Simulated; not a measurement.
# HfB3: from a guess to a relaxed structure, part 2 of 2

The task: take a trial cell of HfB3 to zero force and stress.

DFT PBE, scalar-relativistic, plane waves, PAW.

### Step 4. Final relaxation

The end of the coarse run is made exact in the group found at a tolerance of 0.06 Å and reduced to its primitive cell.

input.yaml reads:

```yaml
crystal:
  lattice:
    - [0.0, 2.7453930636, 2.7453930636]
    - [2.7453930636, 0.0, 2.7453930636]
    - [2.7453930636, 2.7453930636, 0.0]
  atoms:
    - { symbol: Hf, position: [0.5, 0.5, 0.5] }
    - { symbol: B, position: [0.25, 0.25, 0.25] }
    - { symbol: B, position: [0.75, 0.75, 0.75] }
    - { symbol: B, position: [0.0, 0.0, 0.0] }
basis:
  ecutwfc: 420
kpoints:
  mp_grid: { grid: [14, 14, 14] }
hamiltonian:
  xc: pbe
scf:
  occupations: { method: gaussian, width: 0.1 }
output:
  forces: true
  stress: true
  eigenvalues: true
relax:
  adjacent_minimum: "off"
  f_tol: 0.01
  max_steps: 80
  cell: { stress_tol: 0.05 }
```

On the command line:

```
$ dft run input.yaml --threads 1 --pin off --max-ram 2560MiB --backend cpu --events-out ev --progress --plain --runs-dir out
```

Output:

```text
Warning: RAYON_NUM_THREADS=1 ignored (pool sized by the plan → 1); use --threads N
Engine: dft, x86_64-unknown-linux-gnu
Pseudopotentials: kind: paw
Pseudopotential: Hf, paw, valence charge 26, recommended cutoff 420 eV (normal), Hf.paw
Pseudopotential: B, paw, valence charge 3, recommended cutoff 420 eV (normal), B.paw
Functional definition: PBE
  parameter kappa = 0.804
  parameter beta = 0.06672455060314922
  exchange = pbe_x(kappa = kappa, mu = beta*pi^2/3)
  correlation = pbe_c(beta = beta)
Crystal: 4 atoms, lattice volume = 41.385 Å³
Basis set: ecut = 420 eV, 869 PW (Γ), exchange–correlation on 54×54×54 points (8 copies of the dense FFT grid, shifted against one another)
Bands: 22, of which v1, the nominal top of the filled ones, is band 18 counted from 1 (17 counted from 0)
Symmetry: 48 space group operations
Space group: Fm-3m (ITA 225), of the structure as read, at distance tolerance 3.5e-5 Å
k-points: 104 of 2744
Non-local potential: Hf, projectors of the file, l = 0: 3, l = 1: 2, l = 2: 2, l = 3: 3
Non-local potential: B, projectors of the file, l = 0: 2, l = 1: 2, l = 2: 1
PAW form: soft (Blöchl's): semilocal exchange-correlation on the pseudo side does not see the compensation charge
PAW one-centre angular grid: Hf, 590 points (default); XC on 64 Gauss nodes
PAW one-centre angular grid: B, 110 points (default); XC on 64 Gauss nodes
Initial density: superposition of atomic densities (neutral atoms: chi_scale 0, normalization atom), corrected by the library's trained network
Initial wavefunctions: pseudopotential atomic-orbital guess
Functional: x = pbe(κ = 0.804, μ = 0.2195149727645171), c = pbe(β = 0.06672455060314922)
SCF iter   1: F=—  HF=-16184.512119 eV  |F-HF|=—  |Δ(HF+E_count)|=         —  Δρ=6.74e-3  dr2=3.43e-2  ethr=1.77e-3  ⟨swp⟩=4.3  Hψ=8444  notcnv=0
preconditioner: auto → Kerker (q_TF=auto, 2.653 Å⁻¹)  [metal: Δε(μ)=0.020 eV  Ē_g=14.685 eV  σ=0.100 eV  W_gap=0.11  n_scr=14 (ndim 8)  ℏωp=33.2 eV  f_vac=0.000  D(μ)=1.43/eV (n_scr^D=14)]
SCF iter   2: F=—  HF=-16184.505974 eV  |F-HF|=—  |Δ(HF+E_count)|=   6.14e-3  Δρ=3.22e-3  dr2=7.03e-3  ethr=9.79e-5  ⟨swp⟩=2.0  Hψ=4050  notcnv=0
SCF iter   3: F=—  HF=-16184.504017 eV  |F-HF|=—  |Δ(HF+E_count)|=   1.96e-3  Δρ=9.79e-4  dr2=5.50e-4  ethr=2.01e-5  ⟨swp⟩=2.0  Hψ=3667  notcnv=0
SCF iter   4: F=—  HF=-16184.503441 eV  |F-HF|=—  |Δ(HF+E_count)|=   5.76e-4  Δρ=3.60e-4  dr2=2.50e-5  ethr=1.57e-6  ⟨swp⟩=2.0  Hψ=4148  notcnv=0
SCF iter   5: F=—  HF=-16184.503482 eV  |F-HF|=—  |Δ(HF+E_count)|=   4.12e-5  Δρ=9.64e-5  dr2=1.56e-6  ethr=7.13e-8  ⟨swp⟩=2.0  Hψ=4111  notcnv=0
SCF iter   6: F=—  HF=-16184.503481 eV  |F-HF|=—  |Δ(HF+E_count)|=   1.44e-6  Δρ=1.59e-5  dr2=7.47e-8  ethr=2.86e-10  ⟨swp⟩=4.1  Hψ=10264  notcnv=0
SCF iter   7: F=-16184.503481 eV  HF=-16184.503481 eV  |F-HF|=2.04e-8  |Δ(HF+E_count)|=   5.57e-8  Δρ=6.54e-6  dr2=1.16e-8  ethr=2.14e-10  ⟨swp⟩=4.0  Hψ=7998  notcnv=0
SCF 1 converged in 7 iterations: F = -16184.503481 eV  dr2 = 1.16e-8
relax step   1: F+E_penalty+E_count = -16184.50348073 eV  Δ(F+E_penalty+E_count) = +0.000e0 eV  max|allowed force component| = 1.850e-17 eV/Å  Δτ_max = 0.0000 Å  P = -1.951 GPa  Ω = 41.385 Å³  (7 SCF iters, dr2 threshold 1.00e-7 eV, accepted)
Crystal: 4 atoms, lattice volume = 40.798 Å³
Basis set: ecut = 420 eV, 821 PW (Γ), exchange–correlation on 54×54×54 points (8 copies of the dense FFT grid, shifted against one another)
Initial density: handed on by an earlier stage of this run
Initial wavefunctions: those handed on with the density
iter 1 solved again at ethr=1.08e-6 eV; its pass at ethr=3.10e-3 eV (dr2=3.78e-4 eV) is discarded
SCF iter   1: F=—  HF=-16184.507396 eV  |F-HF|=—  |Δ(HF+E_count)|=         —  Δρ=9.33e-4  dr2=3.86e-4  ethr=1.08e-6  ⟨swp⟩=2.0  Hψ=12410  notcnv=0
preconditioner: auto → Kerker (q_TF=auto, 2.659 Å⁻¹)  [metal: Δε(μ)=0.046 eV  Ē_g=14.812 eV  σ=0.100 eV  W_gap=0.25  n_scr=14 (ndim 8)  ℏωp=33.4 eV  f_vac=0.000  D(μ)=1.55/eV (n_scr^D=14)]
SCF iter   2: F=—  HF=-16184.507303 eV  |F-HF|=—  |Δ(HF+E_count)|=   9.38e-5  Δρ=4.23e-4  dr2=7.49e-5  ethr=1.08e-6  ⟨swp⟩=2.8  Hψ=3948  notcnv=0
SCF iter   3: F=—  HF=-16184.507290 eV  |F-HF|=—  |Δ(HF+E_count)|=   1.32e-5  Δρ=1.24e-4  dr2=3.60e-6  ethr=2.14e-7  ⟨swp⟩=2.0  Hψ=3693  notcnv=0
SCF iter   4: F=—  HF=-16184.507285 eV  |F-HF|=—  |Δ(HF+E_count)|=   4.36e-6  Δρ=7.32e-5  dr2=1.72e-6  ethr=1.14e-9  ⟨swp⟩=6.3  Hψ=11468  notcnv=0
SCF iter   5: F=-16184.507285 eV  HF=-16184.507285 eV  |F-HF|=1.08e-8  |Δ(HF+E_count)|=   2.13e-7  Δρ=9.06e-6  dr2=2.72e-8  ethr=1.14e-9  ⟨swp⟩=2.7  Hψ=8612  notcnv=0
SCF 2 converged in 5 iterations: F = -16184.507285 eV  dr2 = 2.72e-8
relax step   2: F+E_penalty+E_count = -16184.50728497 eV  Δ(F+E_penalty+E_count) = -3.804e-3 eV  max|allowed force component| = 5.522e-17 eV/Å  Δτ_max = 0.0000 Å  P = +0.278 GPa  Ω = 40.798 Å³  energy of the carried Pulay correction = +6.896e-4 eV  (5 SCF iters, dr2 threshold 4.00e-7 eV, accepted)
Crystal: 4 atoms, lattice volume = 40.870 Å³
iter 1 solved again at ethr=1.74e-8 eV; its pass at ethr=3.10e-3 eV (dr2=6.09e-6 eV) is discarded
SCF iter   1: F=—  HF=-16184.507259 eV  |F-HF|=—  |Δ(HF+E_count)|=         —  Δρ=1.17e-4  dr2=6.18e-6  ethr=1.74e-8  ⟨swp⟩=2.0  Hψ=12226  notcnv=0
preconditioner: auto → Kerker (q_TF=auto, 2.659 Å⁻¹)  [metal: Δε(μ)=0.041 eV  Ē_g=14.820 eV  σ=0.100 eV  W_gap=0.23  n_scr=14 (ndim 8)  ℏωp=33.4 eV  f_vac=0.000  D(μ)=1.55/eV (n_scr^D=14)]
SCF iter   2: F=—  HF=-16184.507261 eV  |F-HF|=—  |Δ(HF+E_count)|=   2.17e-6  Δρ=5.01e-5  dr2=1.13e-6  ethr=1.74e-8  ⟨swp⟩=3.0  Hψ=4176  notcnv=0
SCF iter   3: F=—  HF=-16184.507261 eV  |F-HF|=—  |Δ(HF+E_count)|=   1.37e-7  Δρ=1.43e-5  dr2=4.95e-8  ethr=5.53e-10  ⟨swp⟩=3.1  Hψ=9329  notcnv=0
SCF iter   4: F=-16184.507261 eV  HF=-16184.507261 eV  |F-HF|=1.14e-8  |Δ(HF+E_count)|=   6.35e-8  Δρ=9.53e-6  dr2=3.07e-8  ethr=1.41e-10  ⟨swp⟩=4.3  Hψ=7812  notcnv=0
SCF 3 converged in 4 iterations: F = -16184.507261 eV  dr2 = 3.07e-8
relax step   3: F+E_penalty+E_count = -16184.50726115 eV  Δ(F+E_penalty+E_count) = +2.382e-5 eV  max|allowed force component| = 3.238e-17 eV/Å  Δτ_max = 0.0000 Å  P = -0.005 GPa  Ω = 40.870 Å³  energy of the carried Pulay correction = +6.041e-4 eV  (4 SCF iters, dr2 threshold 1.93e-7 eV, accepted)
Initial wavefunctions: pseudopotential atomic-orbital guess (no wavefunctions were taken with the density)
iter 1 solved again at ethr=1.02e-8 eV; its pass at ethr=3.10e-3 eV (dr2=3.56e-6 eV) is discarded
SCF iter   1: F=—  HF=-16184.506651 eV  |F-HF|=—  |Δ(HF+E_count)|=         —  Δρ=2.70e-5  dr2=5.57e-8  ethr=1.02e-8  ⟨swp⟩=3.6  Hψ=15726  notcnv=0
preconditioner: auto → Kerker (q_TF=auto, 2.659 Å⁻¹)  [metal: Δε(μ)=0.042 eV  Ē_g=14.818 eV  σ=0.100 eV  W_gap=0.23  n_scr=14 (ndim 8)  ℏωp=33.4 eV  f_vac=0.000  D(μ)=1.55/eV (n_scr^D=14)]
SCF iter   2: F=—  HF=-16184.506655 eV  |F-HF|=—  |Δ(HF+E_count)|=   3.77e-6  Δρ=1.83e-5  dr2=6.54e-8  ethr=1.59e-10  ⟨swp⟩=2.4  Hψ=4180  notcnv=0
SCF iter   3: F=—  HF=-16184.506655 eV  |F-HF|=—  |Δ(HF+E_count)|=   2.88e-8  Δρ=9.08e-6  dr2=1.30e-8  ethr=1.59e-10  ⟨swp⟩=2.1  Hψ=3794  notcnv=0
SCF iter   4: F=—  HF=-16184.506655 eV  |F-HF|=—  |Δ(HF+E_count)|=   9.43e-9  Δρ=8.06e-7  dr2=1.41e-10  ethr=3.72e-11  ⟨swp⟩=2.0  Hψ=3779  notcnv=0
SCF iter   5: F=—  HF=-16184.506655 eV  |F-HF|=—  |Δ(HF+E_count)|=  6.58e-10  Δρ=3.79e-7  dr2=2.88e-11  ethr=1.00e-12  ⟨swp⟩=4.9  Hψ=8768  notcnv=0
SCF iter   6: F=-16184.506655 eV  HF=-16184.506655 eV  |F-HF|=3.64e-12  |Δ(HF+E_count)|=  1.09e-11  Δρ=5.84e-8  dr2=7.27e-13  ethr=1.00e-12  ⟨swp⟩=4.4  Hψ=7929  notcnv=0
SCF 4 converged in 6 iterations: F = -16184.506655 eV  dr2 = 7.27e-13
relax step   4: F+E_penalty+E_count = -16184.50665474 eV  Δ(F+E_penalty+E_count) = +6.064e-4 eV  max|allowed force component| = 1.064e-16 eV/Å  Δτ_max = 0.0000 Å  P = -0.017 GPa  Ω = 40.870 Å³  stress off target by 1.70e-2 GPa  SCF on the basis re-selected at this cell (its energy is not comparable with the rows above)  (6 SCF iters)
basis re-selected at this cell: Δ(F+E_penalty+E_count) = +6.064e-4 eV, ΔP = -0.012 GPa vs the last step (what re-selecting the basis moved, of the pressure what is left beyond the Pulay correction that the steps carried, after the strain that the cell walked since its last selection, with what the two solves' SCF thresholds leave and, on support functions, any second-order correction that the steps lacked; it is no measure of the basis error at this ecutwfc). This SCF's stress stands 1.70e-2 GPa from its target on what of the cell is left free (relax.cell.stress_tol is 5.00e-2 GPa) and its largest allowed force component is 1.06e-16 eV/Å (relax.f_tol is 1.00e-2 eV/Å): within both
SCF converged after 6 iterations
Free energy (F): -16184.506655 eV
Harris-Foulkes:  -16184.506655 eV  (|F-HF|=3.64e-12)
Internal energy: -16184.498923 eV  (E = F + TS)
E sigma→0 (E₀):  -16184.502789 eV
Entropy (-TS):   -0.007732 eV (-1.933 meV/atom)
Fermi energy:    16.931258 eV
--- Per-component energies (eV) ---
  E_band       = 45.239372
  E_kinetic    = 558.578384
  E_local      = -5894.277573  (includes V_loc(G=0)·N_el)
  E_nonlocal   = -1204.849854
  E_hartree    = 2775.713560
  E_xc         = -394.475159
  E_vxc        = -378.290502  (∫ρ·V_xc dr)
  E_paw        = -7163.982924  (= ΣΔE_a)
  E_vpaw       = 1412.651788  (= ΣTr[D̂ρ^β])
  E_aug_tail   = -0.000008  (compensation charges beyond the density's cutoff)
  E_ewald      = -4861.205350
  E_smearing   = -0.007732  (= −TS)
  E_closure    = 0.000000  (closes the sum)
  Σ components = -16184.506655   (vs F -16184.506655, Δ=0.00e0)
--- Forces (eV/Å), atoms counted from 1 ---
  atom   1  Hf     0.00000000    -0.00000000     0.00000000
  atom   2  B     -0.00000000     0.00000000    -0.00000000
  atom   3  B      0.00000000     0.00000000    -0.00000000
  atom   4  B     -0.00000000     0.00000000     0.00000000
  max |Σ_I F_I| component: 7.86e-17 eV/Å
--- Stress (GPa, compression-positive) ---
       -0.016956      -0.000000      -0.000000
       -0.000000      -0.016956      -0.000000
       -0.000000      -0.000000      -0.016956
  P = ⅓ Tr σ = -0.0170 GPa (-0.170 kbar)
--- Band table (eV; the first three rows and the last of 104) ---
  k-point 0: bands = ["-45.1053", "-13.8652", "-13.8652", "-13.8652", "3.5249", "4.8826", "4.8988", "4.8988", "4.8988", "4.9435", "4.9435", "4.9435", "12.2246", "12.2246", "12.2246", "14.9579", "15.7467", "15.7467", "15.7467", "17.5792", "17.5792", "17.9794"]
  k-point 1: bands = ["-45.1051", "-13.8741", "-13.8664", "-13.8664", "3.6110", "4.8838", "4.8987", "4.8997", "4.8997", "4.9423", "4.9423", "4.9435", "11.8796", "12.2492", "12.2492", "15.1732", "15.4609", "15.4609", "15.7471", "18.0379", "18.0379", "18.3170"]
  k-point 2: bands = ["-45.1044", "-13.8991", "-13.8699", "-13.8699", "3.8650", "4.8870", "4.8988", "4.9024", "4.9024", "4.9391", "4.9391", "4.9436", "11.1480", "12.2916", "12.2916", "15.0301", "15.0447", "15.0447", "16.4137", "18.9918", "18.9918", "19.1309"]
  k-point 103: bands = ["-45.0993", "-13.9924", "-13.9708", "-13.9339", "4.9117", "4.9147", "4.9174", "4.9180", "4.9226", "4.9231", "4.9236", "7.9102", "8.8007", "8.9979", "10.4327", "14.2416", "15.2633", "17.2737", "17.8895", "19.4027", "20.9411", "21.3726"]
--- Relaxed structure (3 steps of the walk, 3 accepted, 1 SCFs on fresh bases) ---
  F+E_penalty+E_count = -16184.50665474 eV   max|allowed force component| = 1.064e-16 eV/Å   (the final SCF, on the basis selected at the relaxed cell)
  cell:  # Å, volume = 40.8699 Å³
    - [-1.019074406579118e-34, 2.73395481845209, 2.73395481845209]
    - [2.73395481845209, -8.916901057567281e-35, 2.73395481845209]
    - [2.73395481845209, 2.73395481845209, 6.369215041119488e-35]
  atoms:
    - { symbol: Hf, position: [0.49999999999999994, 0.49999999999999994, 0.49999999999999994] }
    - { symbol: B, position: [0.24999999999999997, 0.24999999999999997, 0.24999999999999997] }
    - { symbol: B, position: [0.7499999999999998, 0.7499999999999998, 0.7499999999999998] }
    - { symbol: B, position: [-2.177614424312208e-34, 2.683197303446775e-34, 6.316360630922367e-35] }
```

Wall time 22 s (1 thread of Intel Xeon at 2.70GHz, shared host); peak memory 0.42 GiB.

The steps of the relaxation:

```
step  E - E(step 1) (eV/cell)  largest force component (eV/Å)  pressure (GPa)  volume (Å³)
   1                   0.0000                          0.0000           -1.95        41.39
   2                  -0.0038                          0.0000            0.28        40.80
   3                  -0.0038                          0.0000           -0.01        40.87
   4                  -0.0032                          0.0000           -0.02        40.87
```

Step 1 is the start. Step 4 repeats the geometry before it on a plane-wave basis chosen anew for that cell, so its energy need not be comparable with the rows above.

Lengths and angles in the start's conventional setting:

|  | before | after | change |
| --- | --- | --- | --- |
| a (Å) | 5.491 | 5.468 | -0.4 % |
| b (Å) | 5.491 | 5.468 | -0.4 % |
| c (Å) | 5.491 | 5.468 | -0.4 % |
| volume (Å³/atom) | 10.35 | 10.22 | -1.2 % |
| shortest distance (Å) | 2.378 | 2.368 | -0.4 % |
| space group (0.01 Å) | Fm-3m | Fm-3m | same |

Forces and stress were held to the start's 48 operations: a distortion of lower symmetry was not tested.

### Step 5. Summary of results

The summary covers parts 1 to 2. Changes of volume or cell count from the first structure of part 1.

| quantity | value |
| --- | --- |
| symmetry at the end (tolerance 0.05 Å) | space group Fm-3m (No. 225) |
| conventional cell | a = 5.468 Å, b = 5.468 Å, c = 5.468 Å, α = 90.00°, β = 90.00°, γ = 90.00° |
| volume | 10.22 Å³/atom |
| energy over the elements | +1.15 eV/atom |
| gap on the mesh | none (metal) |

The space group Fm-3m (No. 225) is kept, and the volume per atom shrinks by 8.6 % from the first guess. With a positive formation energy it can't be a ground state. No finished test with a distortion of lower symmetry is shown, so the end may be a saddle point. The runs treat Hf without spin-orbit coupling.
